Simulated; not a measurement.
# TiMoS3: what a guessed cell relaxes into, part 3 of 3

Aim: relax a trial structure of TiMoS3 and see where it ends.

DFT PBE, scalar-relativistic, plane waves, PAW. Earlier steps stand in the parts before.

## (5) Changed: mp_grid.shift [0.5, 0.5, 0.5]

input.yaml

```yaml
crystal:
  lattice:
    - [4.3903698678, 0.0, 0.0]
    - [0.0, 4.3903698678, 0.0]
    - [0.0, 0.0, 6.1674324485]
  atoms:
    - { symbol: Ti, position: [0.0, 0.0, 0.5299312027], spin: -0.3 }
    - { symbol: Mo, position: [0.5, 0.5, 0.5220022731] }
    - { symbol: S, position: [0.5, 0.0, 0.3552826769] }
    - { symbol: S, position: [0.0, 0.5, 0.3552826769] }
    - { symbol: S, position: [0.5, 0.5, 0.8708076605] }
basis:
  ecutwfc: 420
kpoints:
  mp_grid: { grid: [8, 8, 6], shift: [0.5, 0.5, 0.5] }
hamiltonian:
  xc: pbe
scf:
  occupations: { method: gaussian, width: 0.1 }
output:
  forces: true
  eigenvalues: true
  stress: true
magnetization:
  spin_polarized: true
```

Command:

```sh
> dft run input.yaml --threads 1 --pin off --max-ram 2560MiB --backend cpu --events-out ev --progress --plain --runs-dir out
```

Log, cut to the lines that bear on the results:

```text
Warning: RAYON_NUM_THREADS=1 ignored (pool sized by the plan → 1); use --threads N
[...]
Pseudopotentials: kind: paw
Pseudopotential: Ti, paw, valence charge 12, recommended cutoff 420 eV (normal), Ti.paw
Pseudopotential: Mo, paw, valence charge 14, recommended cutoff 420 eV (normal), Mo.paw
Pseudopotential: S, paw, valence charge 6, recommended cutoff 420 eV (normal), S.paw
Functional definition: PBE
[...]
Crystal: 5 atoms, lattice volume = 118.879 Å³
[...]
  atom   2  Mo     0.00000000    -0.00000000    -0.02348552
  atom   3  S      0.00000000     0.00000000     0.01252709
  atom   4  S     -0.00000000    -0.00000000     0.01252709
  atom   5  S      0.00000000     0.00000000     0.00306395
[...]
--- Stress (GPa, compression-positive) ---
        0.031615      -0.000000      -0.000000
       -0.000000       0.031615      -0.000000
       -0.000000      -0.000000       0.026692
  P = ⅓ Tr σ = 0.0300 GPa (0.300 kbar)
--- Band table (eV; the first three rows and the last of 60) ---
[... band rows left out ...]
[...]
```

Wall time 21 s (1 thread of Intel Xeon 6975P-C (Granite Rapids), shared host); peak memory 0.52 GiB.

| run | ending | energy change | pressure (GPa) | gap (eV) | abs. moment (μB) | force (eV/Å) | cycles | time |
| --- | --- | --- | --- | --- | --- | --- | --- | --- |
| step 4 | converged | 0 | 0.0 | 0.00 | 0.75 | 0.00 | - | 5.7 min |
| variant | converged | +0.1 meV/atom | 0.0 | 0.00 | 0.87 | 0.02 | 22 | 21 s |

Changing the k-point mesh moves the energy by +0.1 meV/atom, and the absolute moment goes from 0.75 to 0.87 μB and the largest force goes from 0.00 to 0.02 eV/Å. Sampling errors of the energy have no fixed sign.

## (6) Outcome

This closing draws on all 3 parts. Changes of volume or cell count from the first structure of part 1.

| quantity | value |
| --- | --- |
| symmetry at the end (tolerance 0.05 Å) | space group P4mm (No. 99) |
| conventional cell | a = 4.390 Å, b = 4.390 Å, c = 6.167 Å, α = 90.00°, β = 90.00°, γ = 90.00° |
| volume | 23.78 Å³/atom |
| energy over the elements | -0.45 eV/atom |
| gap on the mesh | none (metal) |
| total moment | -0.65 μB/cell |

**Reading.** The space group P4mm (No. 99) is kept, and the volume per atom grows by 5.3 % from the first guess. It lies below the elements, which doesn't yet make it stable: competing phases were not computed in this session. No finished test with a distortion of lower symmetry is shown, so the end may be a saddle point. Layers here are held mostly by dispersion, which this level lacks, so their spacing and the stiffness across them are unreliable there. Other magnetic orders were not searched.
